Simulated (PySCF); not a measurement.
# C₄H₅F₃: core binding energies at several levels of theory, part 2 of 3

PySCF 2.14.0. Atoms count from 0. The steps go on from the part before.

## 6. X-ray photoelectron lines: PBE, X2C

Job settings and geometry (Å):

```
{"job": {"kind": "xps", "xc": "PBE"}, "charge": 0, "multiplicity": 1}
C     -1.980388     0.384495     0.210397
C     -0.797096    -0.113723     0.564819
C      0.266141    -0.538878    -0.396413
C      1.588647     0.147508    -0.155740
F      2.508023    -0.266020    -1.032437
F      2.058852    -0.113470     1.071027
F      1.489201     1.473200    -0.271545
H     -2.722410     0.665664     0.961535
H     -2.251368     0.529046    -0.840429
H     -0.558902    -0.240584     1.627099
H      0.462311    -1.620592    -0.309030
H     -0.027375    -0.335486    -1.436854
```

Method: delta-SCF UKS PBE, pcX-2 on the ionised atom, pcseg-1 elsewhere, spin-free X2C.

What it wrote:

```text
ground state, core basis on atom 0 (C), 154 functions
  cycle   1  E = -454.57772511  |g| = 8.40e-01
  cycle   2  E = -454.28743903  |g| = 1.54e+00
  cycle   3  E = -454.70800019  |g| = 1.46e-01
  cycle   4  E = -454.71176200  |g| = 8.38e-02
  cycle   5  E = -454.71332418  |g| = 3.53e-02
  cycle   6  E = -454.71362561  |g| = 4.91e-03
  cycle   7  E = -454.71363031  |g| = 1.31e-03
  cycle   8  E = -454.71363188  |g| = 3.22e-04
  E(ground) = -454.71369219 Eh
hole in C 1s of atom 0
  cycle   1  E = -443.49613853  |g| = 1.52e+00
  cycle   2  E = -442.32466494  |g| = 2.09e+00
  cycle   3  E = -443.97319572  |g| = 4.29e-01
  cycle   4  E = -444.03202432  |g| = 2.57e-01
  cycle   5  E = -444.05575435  |g| = 1.02e-01
  cycle   6  E = -444.05922120  |g| = 2.57e-02
  cycle   7  E = -444.05948411  |g| = 5.47e-03
  cycle   8  E = -444.05949879  |g| = 2.93e-03
  cycle   9  E = -444.05950202  |g| = 1.00e-03
  cycle  10  E = -444.05950258  |g| = 6.17e-04
  cycle  11  E = -444.05950329  |g| = 1.49e-04
  E(ion) = -444.05952875 Eh   <S^2> = 0.7700   hole on atom = 1.000   binding energy = 289.915 eV
ground state, core basis on atom 1 (C), 154 functions
  cycle   1  E = -454.71446556  |g| = 7.45e-02
  cycle   2  E = -454.71374547  |g| = 5.69e-02
  cycle   3  E = -454.71333187  |g| = 6.86e-02
  cycle   4  E = -454.71459176  |g| = 6.00e-03
  cycle   5  E = -454.71460083  |g| = 4.68e-04
  E(ground) = -454.71479384 Eh
hole in C 1s of atom 1
  cycle   1  E = -443.48402984  |g| = 1.53e+00
  cycle   2  E = -442.38700803  |g| = 2.11e+00
  cycle   3  E = -443.90576243  |g| = 5.51e-01
  cycle   4  E = -443.97414525  |g| = 3.60e-01
  cycle   5  E = -444.04162910  |g| = 7.52e-02
  cycle   6  E = -444.04418102  |g| = 2.12e-02
  cycle   7  E = -444.04435775  |g| = 9.15e-03
  cycle   8  E = -444.04439074  |g| = 3.05e-03
  cycle   9  E = -444.04439638  |g| = 1.07e-03
  cycle  10  E = -444.04439808  |g| = 9.22e-04
  cycle  11  E = -444.04439928  |g| = 3.36e-04
  E(ion) = -444.04455985 Eh   <S^2> = 0.7742   hole on atom = 1.000   binding energy = 290.352 eV
ground state, core basis on atom 2 (C), 154 functions
  cycle   1  E = -454.71368942  |g| = 7.27e-02
  cycle   2  E = -454.71361514  |g| = 2.44e-02
  cycle   3  E = -454.71349177  |g| = 3.31e-02
  cycle   4  E = -454.71373043  |g| = 8.02e-03
  cycle   5  E = -454.71374716  |g| = 1.20e-03
  cycle   6  E = -454.71374737  |g| = 2.53e-04
  E(ground) = -454.71374953 Eh
hole in C 1s of atom 2
  cycle   1  E = -443.47203436  |g| = 1.53e+00
  cycle   2  E = -442.28339808  |g| = 2.19e+00
  cycle   3  E = -443.88091892  |g| = 5.59e-01
  cycle   4  E = -443.91442638  |g| = 4.65e-01
  cycle   5  E = -444.01778423  |g| = 8.88e-02
  cycle   6  E = -444.02060928  |g| = 4.59e-02
  cycle   7  E = -444.02145580  |g| = 8.29e-03
  cycle   8  E = -444.02148417  |g| = 1.92e-03
  cycle   9  E = -444.02148689  |g| = 6.26e-04
  cycle  10  E = -444.02148693  |g| = 2.91e-04
  E(ion) = -444.02153558 Eh   <S^2> = 0.7601   hole on atom = 1.000   binding energy = 290.950 eV
ground state, core basis on atom 3 (C), 154 functions
  cycle   1  E = -454.72451366  |g| = 8.32e-02
  cycle   2  E = -454.72397127  |g| = 7.03e-02
  cycle   3  E = -454.72459982  |g| = 3.86e-02
  cycle   4  E = -454.72483673  |g| = 7.93e-03
  cycle   5  E = -454.72484931  |g| = 1.97e-03
  cycle   6  E = -454.72485093  |g| = 6.69e-04
  cycle   7  E = -454.72485124  |g| = 8.95e-05
  E(ground) = -454.72476198 Eh
hole in C 1s of atom 3
  cycle   1  E = -443.28320185  |g| = 1.52e+00
  cycle   2  E = -435.23946199  |g| = 3.82e+00
  cycle   3  E = -443.36076981  |g| = 9.27e-01
  cycle   4  E = -443.68556347  |g| = 5.74e-01
  cycle   5  E = -443.78428240  |g| = 2.51e-01
  cycle   6  E = -443.80034775  |g| = 1.59e-01
  cycle   7  E = -443.81254600  |g| = 3.06e-02
  cycle   8  E = -443.81290602  |g| = 8.89e-03
  cycle   9  E = -443.81292923  |g| = 5.51e-03
  cycle  10  E = -443.81294161  |g| = 9.67e-04
  cycle  11  E = -443.81294094  |g| = 3.34e-04
  E(ion) = -443.81296461 Eh   <S^2> = 0.7621   hole on atom = 1.000   binding energy = 296.925 eV
ground state, core basis on atom 4 (F), 154 functions
  cycle   1  E = -454.76224322  |g| = 1.40e-01
  cycle   2  E = -454.76151149  |g| = 8.44e-02
  cycle   3  E = -454.76144973  |g| = 8.74e-02
  cycle   4  E = -454.76252742  |g| = 4.66e-03
  cycle   5  E = -454.76253000  |g| = 1.69e-03
  cycle   6  E = -454.76253153  |g| = 3.71e-04
  E(ground) = -454.76236332 Eh
hole in F 1s of atom 4
  cycle   1  E = -428.41143289  |g| = 2.61e+00
  cycle   2  E = -426.34450592  |g| = 2.84e+00
  cycle   3  E = -428.32570889  |g| = 1.36e+00
  cycle   4  E = -429.24776879  |g| = 4.03e-01
  cycle   5  E = -429.24762047  |g| = 3.42e-01
  cycle   6  E = -429.29684669  |g| = 1.43e-01
  cycle   7  E = -429.30689576  |g| = 3.47e-02
  cycle   8  E = -429.30738098  |g| = 8.46e-03
  cycle   9  E = -429.30740401  |g| = 3.88e-03
  cycle  10  E = -429.30741019  |g| = 6.08e-04
  cycle  11  E = -429.30741044  |g| = 2.31e-04
  E(ion) = -429.30726441 Eh   <S^2> = 0.7544   hole on atom = 1.000   binding energy = 692.669 eV
```

It took 18 s on 1 thread of Arm Neoverse V2, shared host; peak memory 0.55 GiB.

The holes in one table. −ε is the ground-state orbital energy:

```tsv
hole	stands for	environment	ΔSCF (eV)	−ε (eV)	⟨S²⟩
C1s on C0	C0	terminal =CH2 carbon	289.91	269.4	0.770
C1s on C1	C1	alkene CH	290.35	269.7	0.774
C1s on C2	C2	allylic sp3 CH2	290.95	270.0	0.760
C1s on C3	C3	CF3 carbon	296.93	275.5	0.762
F1s on F4	F4, F5, F6	fluorine of a CF3 group	692.67	661.4	0.754
```

Each hole run stands for the others of its class of like atoms.

## 7. X-ray photoelectron lines: HF, X2C

Same as in step 6 but for these lines:

```diff
@@ -1,2 +1,2 @@
-{"job": {"kind": "xps", "xc": "PBE"}, "charge": 0, "multiplicity": 1}
+{"job": {"kind": "xps", "xc": "HF"}, "charge": 0, "multiplicity": 1}
 C     -1.980388     0.384495     0.210397
```

With the program's defaults for keys left out, this is: delta-SCF UKS HF, pcX-2 on the ionised atom, pcseg-1 elsewhere, spin-free X2C.

What it wrote:

```text
ground state, core basis on atom 0 (C), 154 functions
  cycle   1  E = -452.70867425  |g| = 9.13e-01
  cycle   2  E = -452.84559367  |g| = 5.33e-01
  cycle   3  E = -452.89444767  |g| = 7.38e-02
  cycle   4  E = -452.89621597  |g| = 2.15e-02
  cycle   5  E = -452.89635541  |g| = 3.95e-03
  cycle   6  E = -452.89636278  |g| = 1.65e-03
  cycle   7  E = -452.89636368  |g| = 4.11e-04
  E(ground) = -452.89636368 Eh
hole in C 1s of atom 0
  cycle   1  E = -441.64486215  |g| = 1.49e+00
  cycle   2  E = -441.97452357  |g| = 8.43e-01
  cycle   3  E = -442.20560582  |g| = 1.21e-01
  cycle   4  E = -442.21307493  |g| = 3.77e-02
  cycle   5  E = -442.21430751  |g| = 2.18e-02
  cycle   6  E = -442.21562808  |g| = 1.47e-02
  cycle   7  E = -442.21640651  |g| = 1.14e-02
  cycle   8  E = -442.21708569  |g| = 8.49e-03
  cycle   9  E = -442.21768049  |g| = 3.26e-03
  cycle  10  E = -442.21775014  |g| = 1.12e-03
  cycle  11  E = -442.21775395  |g| = 4.68e-04
  E(ion) = -442.21775395 Eh   <S^2> = 0.9133   hole on atom = 1.000   binding energy = 290.580 eV
ground state, core basis on atom 1 (C), 154 functions
  cycle   1  E = -452.89866325  |g| = 2.74e-02
  cycle   2  E = -452.89874247  |g| = 5.99e-03
  cycle   3  E = -452.89874964  |g| = 3.40e-03
  cycle   4  E = -452.89875230  |g| = 3.58e-04
  E(ground) = -452.89875230 Eh
hole in C 1s of atom 1
  cycle   1  E = -441.63723256  |g| = 1.50e+00
  cycle   2  E = -441.94394034  |g| = 8.76e-01
  cycle   3  E = -442.19589090  |g| = 1.29e-01
  cycle   4  E = -442.20425388  |g| = 3.68e-02
  cycle   5  E = -442.20553449  |g| = 2.24e-02
  cycle   6  E = -442.20695070  |g| = 1.66e-02
  cycle   7  E = -442.20808708  |g| = 1.36e-02
  cycle   8  E = -442.20917289  |g| = 1.07e-02
  cycle   9  E = -442.21017423  |g| = 4.76e-03
  cycle  10  E = -442.21033572  |g| = 1.43e-03
  cycle  11  E = -442.21034011  |g| = 5.23e-04
  cycle  12  E = -442.21034092  |g| = 2.33e-04
  E(ion) = -442.21034092 Eh   <S^2> = 0.9776   hole on atom = 1.000   binding energy = 290.846 eV
ground state, core basis on atom 2 (C), 154 functions
  cycle   1  E = -452.89851832  |g| = 2.87e-02
  cycle   2  E = -452.89862673  |g| = 4.94e-03
  cycle   3  E = -452.89863365  |g| = 2.22e-03
  cycle   4  E = -452.89863490  |g| = 4.15e-04
  E(ground) = -452.89863490 Eh
hole in C 1s of atom 2
  cycle   1  E = -441.62281747  |g| = 1.50e+00
  cycle   2  E = -441.97472798  |g| = 7.58e-01
  cycle   3  E = -442.16224339  |g| = 1.19e-01
  cycle   4  E = -442.16797607  |g| = 3.36e-02
  cycle   5  E = -442.16863167  |g| = 1.61e-02
  cycle   6  E = -442.16906356  |g| = 8.89e-03
  cycle   7  E = -442.16925215  |g| = 3.66e-03
  cycle   8  E = -442.16928850  |g| = 2.03e-03
  cycle   9  E = -442.16930162  |g| = 1.74e-03
  cycle  10  E = -442.16931244  |g| = 1.68e-03
  cycle  11  E = -442.16933242  |g| = 1.62e-03
  cycle  12  E = -442.16939999  |g| = 1.40e-03
  cycle  13  E = -442.16952089  |g| = 9.24e-04
  cycle  14  E = -442.16952261  |g| = 4.02e-04
  E(ion) = -442.16952261 Eh   <S^2> = 0.8185   hole on atom = 1.000   binding energy = 291.954 eV
ground state, core basis on atom 3 (C), 154 functions
  cycle   1  E = -452.91232691  |g| = 4.42e-02
  cycle   2  E = -452.91256756  |g| = 1.24e-02
  cycle   3  E = -452.91258982  |g| = 4.94e-03
  cycle   4  E = -452.91259430  |g| = 7.32e-04
  cycle   5  E = -452.91259446  |g| = 2.58e-04
  E(ground) = -452.91259446 Eh
hole in C 1s of atom 3
  cycle   1  E = -441.40262296  |g| = 1.48e+00
  cycle   2  E = -441.66955968  |g| = 9.24e-01
  cycle   3  E = -441.91240055  |g| = 1.97e-01
  cycle   4  E = -441.92618183  |g| = 4.62e-02
  cycle   5  E = -441.92753240  |g| = 2.20e-02
  cycle   6  E = -441.92832344  |g| = 1.41e-02
  cycle   7  E = -441.92887590  |g| = 7.73e-03
  cycle   8  E = -441.92904959  |g| = 3.26e-03
  cycle   9  E = -441.92908004  |g| = 1.54e-03
  cycle  10  E = -441.92908590  |g| = 1.15e-03
  cycle  11  E = -441.92909161  |g| = 1.03e-03
  cycle  12  E = -441.92909716  |g| = 9.89e-04
  cycle  13  E = -441.92910562  |g| = 9.39e-04
  cycle  14  E = -441.92912603  |g| = 8.02e-04
  cycle  15  E = -441.92916313  |g| = 4.86e-04
  cycle  16  E = -441.92916531  |g| = 2.73e-04
  E(ion) = -441.92916531 Eh   <S^2> = 0.8241   hole on atom = 1.000   binding energy = 298.874 eV
ground state, core basis on atom 4 (F), 154 functions
  cycle   1  E = -452.95050633  |g| = 4.10e-02
  cycle   2  E = -452.95061948  |g| = 9.80e-03
  cycle   3  E = -452.95063158  |g| = 4.95e-03
  cycle   4  E = -452.95063502  |g| = 6.30e-04
  cycle   5  E = -452.95063520  |g| = 1.92e-04
  E(ground) = -452.95063520 Eh
hole in F 1s of atom 4
  cycle   1  E = -426.58982791  |g| = 2.56e+00
  cycle   2  E = -427.24983599  |g| = 1.16e+00
  cycle   3  E = -427.46820010  |g| = 9.38e-02
  cycle   4  E = -427.47048257  |g| = 2.81e-02
  cycle   5  E = -427.47081646  |g| = 1.27e-02
  cycle   6  E = -427.47093028  |g| = 3.74e-03
  cycle   7  E = -427.47094245  |g| = 1.16e-03
  cycle   8  E = -427.47094385  |g| = 4.76e-04
  E(ion) = -427.47094385 Eh   <S^2> = 0.7613   hole on atom = 1.000   binding energy = 693.338 eV
```

Wall time 24 s (1 thread of Arm Neoverse V2, shared host); peak memory 0.54 GiB.

The holes in one table. −ε is the ground-state orbital energy:

```tsv
hole	stands for	environment	ΔSCF (eV)	−ε (eV)	⟨S²⟩
C1s on C0	C0	terminal =CH2 carbon	290.58 (doubtful)	306.2	0.913
C1s on C1	C1	alkene CH	290.85 (doubtful)	306.4	0.978
C1s on C2	C2	allylic sp3 CH2	291.95	306.8	0.818
C1s on C3	C3	CF3 carbon	298.87	313.2	0.824
F1s on F4	F4, F5, F6	fluorine of a CF3 group	693.34	717.3	0.761
```

Each hole run stands for the others of its class of like atoms.

Doubtful: the ion did not converge, its hole moved, or its ⟨S²⟩ is well above 0.75.

## 8. Core-electron binding energies: SCAN, X2C

Same as in step 7 but for these lines:

```diff
@@ -1,2 +1,2 @@
-{"job": {"kind": "xps", "xc": "HF"}, "charge": 0, "multiplicity": 1}
+{"job": {"kind": "xps", "basis": "pcX-1"}, "charge": 0, "multiplicity": 1}
 C     -1.980388     0.384495     0.210397
```

Method: delta-SCF UKS SCAN, pcX-1 on the ionised atom, pcseg-1 elsewhere, spin-free X2C.

What it wrote:

```text
ground state, core basis on atom 0 (C), 133 functions
  cycle   1  E = -454.90925018  |g| = 8.29e-01
  cycle   2  E = -454.72358867  |g| = 1.35e+00
  cycle   3  E = -455.03244934  |g| = 1.20e-01
  cycle   4  E = -455.03519773  |g| = 5.68e-02
  cycle   5  E = -455.03588534  |g| = 2.61e-02
  cycle   6  E = -455.03605347  |g| = 4.31e-03
  cycle   7  E = -455.03605693  |g| = 1.53e-03
  cycle   8  E = -455.03605768  |g| = 4.60e-04
  E(ground) = -455.03390443 Eh
hole in C 1s of atom 0
  cycle   1  E = -443.78190905  |g| = 1.50e+00
  cycle   2  E = -443.06298311  |g| = 1.80e+00
  cycle   3  E = -444.26970070  |g| = 4.14e-01
  cycle   4  E = -444.33116922  |g| = 1.96e-01
  cycle   5  E = -444.34794920  |g| = 6.80e-02
  cycle   6  E = -444.34974305  |g| = 2.07e-02
  cycle   7  E = -444.34991867  |g| = 5.46e-03
  cycle   8  E = -444.34995524  |g| = 4.11e-03
  cycle   9  E = -444.34997260  |g| = 2.10e-03
  cycle  10  E = -444.34997894  |g| = 1.36e-03
  cycle  11  E = -444.34998117  |g| = 4.87e-04
  E(ion) = -444.34795004 Eh   <S^2> = 0.7892   hole on atom = 1.000   binding energy = 290.780 eV
ground state, core basis on atom 1 (C), 133 functions
  cycle   1  E = -455.03537362  |g| = 6.08e-02
  cycle   2  E = -455.03190876  |g| = 1.28e-01
  cycle   3  E = -455.03627223  |g| = 7.04e-03
  cycle   4  E = -455.03628249  |g| = 4.32e-03
  cycle   5  E = -455.03628615  |g| = 1.21e-03
  cycle   6  E = -455.03628842  |g| = 2.94e-04
  E(ground) = -455.03437425 Eh
hole in C 1s of atom 1
  cycle   1  E = -443.76910266  |g| = 1.51e+00
  cycle   2  E = -443.02796740  |g| = 1.85e+00
  cycle   3  E = -444.21329359  |g| = 5.15e-01
  cycle   4  E = -444.29308908  |g| = 2.76e-01
  cycle   5  E = -444.33338779  |g| = 5.87e-02
  cycle   6  E = -444.33494269  |g| = 2.03e-02
  cycle   7  E = -444.33515601  |g| = 9.18e-03
  cycle   8  E = -444.33524396  |g| = 5.10e-03
  cycle   9  E = -444.33530074  |g| = 3.18e-03
  cycle  10  E = -444.33532734  |g| = 2.58e-03
  cycle  11  E = -444.33533732  |g| = 1.47e-03
  cycle  12  E = -444.33534012  |g| = 5.12e-04
  cycle  13  E = -444.33534212  |g| = 2.54e-04
  E(ion) = -444.33333678 Eh   <S^2> = 0.8110   hole on atom = 1.000   binding energy = 291.190 eV
ground state, core basis on atom 2 (C), 133 functions
  cycle   1  E = -455.03556669  |g| = 4.64e-02
  cycle   2  E = -455.03473453  |g| = 7.16e-02
  cycle   3  E = -455.03599661  |g| = 1.47e-02
  cycle   4  E = -455.03605273  |g| = 4.76e-03
  cycle   5  E = -455.03605717  |g| = 1.18e-03
  cycle   6  E = -455.03605896  |g| = 2.74e-04
  E(ground) = -455.03413344 Eh
hole in C 1s of atom 2
  cycle   1  E = -443.75532775  |g| = 1.51e+00
  cycle   2  E = -442.97772552  |g| = 1.89e+00
  cycle   3  E = -444.20144398  |g| = 4.97e-01
  cycle   4  E = -444.25076525  |g| = 3.44e-01
  cycle   5  E = -444.30654504  |g| = 6.61e-02
  cycle   6  E = -444.30822756  |g| = 3.66e-02
  cycle   7  E = -444.30878612  |g| = 7.09e-03
  cycle   8  E = -444.30881081  |g| = 3.45e-03
  cycle   9  E = -444.30882286  |g| = 1.51e-03
  cycle  10  E = -444.30882730  |g| = 1.23e-03
  cycle  11  E = -444.30883112  |g| = 9.18e-04
  cycle  12  E = -444.30883439  |g| = 6.93e-04
  cycle  13  E = -444.30883790  |g| = 4.83e-04
  E(ion) = -444.30775341 Eh   <S^2> = 0.7687   hole on atom = 1.000   binding energy = 291.880 eV
ground state, core basis on atom 3 (C), 133 functions
  cycle   1  E = -455.03286239  |g| = 4.43e-02
  cycle   2  E = -455.03258029  |g| = 5.56e-02
  cycle   3  E = -455.03325099  |g| = 7.19e-03
  cycle   4  E = -455.03325390  |g| = 5.77e-03
  cycle   5  E = -455.03326280  |g| = 1.40e-03
  cycle   6  E = -455.03326228  |g| = 2.54e-04
  E(ground) = -455.03028861 Eh
hole in C 1s of atom 3
  cycle   1  E = -443.54076253  |g| = 1.50e+00
  cycle   2  E = -436.32901780  |g| = 3.50e+00
  cycle   3  E = -443.66668264  |g| = 8.73e-01
  cycle   4  E = -443.97970716  |g| = 4.91e-01
  cycle   5  E = -444.05199860  |g| = 2.05e-01
  cycle   6  E = -444.06385784  |g| = 1.24e-01
  cycle   7  E = -444.07123468  |g| = 2.47e-02
  cycle   8  E = -444.07146375  |g| = 9.44e-03
  cycle   9  E = -444.07150818  |g| = 4.26e-03
  cycle  10  E = -444.07151377  |g| = 2.33e-03
  cycle  11  E = -444.07151885  |g| = 8.65e-04
  cycle  12  E = -444.07151846  |g| = 5.95e-04
  cycle  13  E = -444.07152015  |g| = 4.15e-04
  E(ion) = -444.07159589 Eh   <S^2> = 0.7714   hole on atom = 1.000   binding energy = 298.201 eV
ground state, core basis on atom 4 (F), 133 functions
  cycle   1  E = -455.03378122  |g| = 4.56e-02
  cycle   2  E = -455.03353829  |g| = 5.14e-02
  cycle   3  E = -455.03401845  |g| = 1.30e-02
  cycle   4  E = -455.03403688  |g| = 5.72e-03
  cycle   5  E = -455.03404153  |g| = 2.00e-03
  cycle   6  E = -455.03404319  |g| = 2.48e-04
  E(ground) = -455.03364894 Eh
hole in F 1s of atom 4
  cycle   1  E = -428.65213617  |g| = 2.57e+00
  cycle   2  E = -426.94350962  |g| = 2.58e+00
  cycle   3  E = -428.77833381  |g| = 1.19e+00
  cycle   4  E = -429.48097234  |g| = 3.27e-01
  cycle   5  E = -429.49078863  |g| = 2.42e-01
  cycle   6  E = -429.51393557  |g| = 9.65e-02
  cycle   7  E = -429.51844502  |g| = 2.46e-02
  cycle   8  E = -429.51868692  |g| = 8.42e-03
  cycle   9  E = -429.51871619  |g| = 2.46e-03
  cycle  10  E = -429.51871838  |g| = 7.93e-04
  cycle  11  E = -429.51871882  |g| = 3.33e-04
  E(ion) = -429.52533913 Eh   <S^2> = 0.7567   hole on atom = 1.000   binding energy = 694.116 eV
```

Wall time 25 s (1 thread of Arm Neoverse V2, shared host); peak memory 0.54 GiB.

Binding energies by hole, beside the orbital energy of the ground state; the difference holds orbital relaxation and, for a density functional, its self-interaction error:

```tsv
hole	stands for	environment	ΔSCF (eV)	−ε (eV)	⟨S²⟩
C1s on C0	C0	terminal =CH2 carbon	290.78	273.9	0.789
C1s on C1	C1	alkene CH	291.19	274.2	0.811
C1s on C2	C2	allylic sp3 CH2	291.88	274.6	0.769
C1s on C3	C3	CF3 carbon	298.20	280.3	0.771
F1s on F4	F4, F5, F6	fluorine of a CF3 group	694.12	667.4	0.757
```

Each hole run stands for the others of its class of like atoms.

[end of part 2 of 3]
